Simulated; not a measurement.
# Two self-consistent states of CuF2, rutile type

An SCF can end in more than one state. Here CuF2, rutile type, a borrowed structure type, volume estimated, is run from each state found earlier: which lies lowest, and what else changes?

Computed, not measured: unnamed code, DFT, r2SCAN, with U_eff = 2.25 eV on Cu d, plane waves, PAW.

## (1) The cell

It takes space group P4_2/mnm (No. 136, tetragonal). The conventional cell has a = 4.807 Å, b = 4.807 Å, c = 3.160 Å, α = 90.00°, β = 90.00°, γ = 90.00°. Cu (site symmetry mmm) has 6 F at 2.07 Å as nearest neighbours. Around F (site symmetry m2m) lie 3 Cu at 2.07 Å.

Structure file:

```cif
data_structure
_symmetry_space_group_name_H-M 'P 1'
_symmetry_Int_Tables_number 1
_cell_length_a 4.8070
_cell_length_b 4.8070
_cell_length_c 3.1599
_cell_angle_alpha 90.000
_cell_angle_beta 90.000
_cell_angle_gamma 90.000
_cell_volume 73.02
loop_
_atom_site_label
_atom_site_type_symbol
_atom_site_fract_x
_atom_site_fract_y
_atom_site_fract_z
_atom_site_occupancy
Cu1 Cu 0.00000 0.00000 0.00000 1
Cu2 Cu 0.50000 0.50000 0.50000 1
F1 F 0.30400 0.30400 0.00000 1
F2 F 0.69600 0.69600 0.00000 1
F3 F 0.80400 0.19600 0.50000 1
F4 F 0.19600 0.80400 0.50000 1
```

The states: A, Cu1 up, Cu2 down (collinear spin); B, Cu1 up, Cu2 up (collinear spin). Each run reads its own saved solution as saved_state.

## (2) State A: the run

input.yaml reads:

```yaml
crystal:
  lattice:
    - [4.80698717, 0.0, 0.0]
    - [0.0, 4.80698717, 0.0]
    - [0.0, 0.0, 3.15988108]
  atoms:
    - { symbol: Cu, position: [0.0, 0.0, 0.0], spin: 1.0 }
    - { symbol: Cu, position: [0.5, 0.5, 0.5], spin: -1.0 }
    - { symbol: F, position: [0.304, 0.304, 0.0] }
    - { symbol: F, position: [0.696, 0.696, 0.0] }
    - { symbol: F, position: [0.804, 0.196, 0.5] }
    - { symbol: F, position: [0.196, 0.804, 0.5] }
  symmetry: { detect: false, time_reversal: true }
kpoints:
  mp_grid: { grid: [5, 5, 7], shift: [0, 0, 0] }
  band_path:
    path:
      - [0.0, 0.0, 0.0]
      - [0.0, 0.5, 0.0]
      - [0.5, 0.5, 0.0]
      - [0.0, 0.0, 0.0]
      - [0.0, 0.0, 0.5]
      - [0.0, 0.5, 0.5]
      - [0.5, 0.5, 0.5]
      - [0.0, 0.0, 0.5]
      - [0.0, 0.5, 0.0]
      - [0.0, 0.5, 0.5]
      - [0.5, 0.5, 0.0]
    npoints: 6
magnetization:
  spin_polarized: true
scf:
  occupations: { method: fermi_dirac, width: 0.0885 }
  lower_state_search: "off"
  max_iter: 200
hamiltonian:
  pseudopotentials: { kind: paw }
  xc: r2scan
  hubbard:
    projectors: all-electron-ortho-atomic
    sites: [{ species: Cu, l: d, u_eff: 2.25 }]
basis:
  ecutwfc: 500
  fft_grid_basis: typed
output:
  forces: true
  stress: true
  eigenvalues: true
  bader: true
  populations: true
  elf: true
  write_potential: true
  volumetric_format: npy
  dos:
    e_range: [-12, 8]
    de: 0.05
    projected: { site_lists: { Cu: [Cu], F: [F] } }
checkpoint:
  read: saved_state
```

## (4) State B: the run

input.yaml: that of step 2 with these lines changed.

```diff
@@ -7,3 +7,3 @@
     - { symbol: Cu, position: [0.0, 0.0, 0.0], spin: 1.0 }
-    - { symbol: Cu, position: [0.5, 0.5, 0.5], spin: -1.0 }
+    - { symbol: Cu, position: [0.5, 0.5, 0.5], spin: 1.0 }
     - { symbol: F, position: [0.304, 0.304, 0.0] }
@@ -15,16 +15,2 @@
   mp_grid: { grid: [5, 5, 7], shift: [0, 0, 0] }
-  band_path:
-    path:
-      - [0.0, 0.0, 0.0]
-      - [0.0, 0.5, 0.0]
-      - [0.5, 0.5, 0.0]
-      - [0.0, 0.0, 0.0]
-      - [0.0, 0.0, 0.5]
-      - [0.0, 0.5, 0.5]
-      - [0.5, 0.5, 0.5]
-      - [0.0, 0.0, 0.5]
-      - [0.0, 0.5, 0.0]
-      - [0.0, 0.5, 0.5]
-      - [0.5, 0.5, 0.0]
-    npoints: 6
 magnetization:
```

(Steps that only read results are left out.)

**Question.** What will these runs give? Wanted: for each run, free energy; largest site moment; size of the net moment; gap; pressure; largest force.

As calculated:

```
state  free energy (meV/atom)  largest site moment (μB)  size of the net moment (μB/cell)  gap (eV)  pressure (GPa)  largest force (eV/Å)  SCF cycles
    A                     0.0                      0.82                              0.00      1.39            -8.0                  0.90          10
    B                     1.0                      0.84                              2.00      0.97            -7.9                  0.87          12
```

**Reading.** State A lies lowest, 1.0 meV per atom under state B. Gaps that take in a band path and gaps read on the mesh alone aren't sampled alike. Every run converged, so convergence alone does not show that a state is the lowest.

Cost: of two timed runs behind this (inputs of 6 atoms), the shorter took 3.6 min of wall time and the longer 3.7 min, on one thread (processor not recorded). The program was a development build.
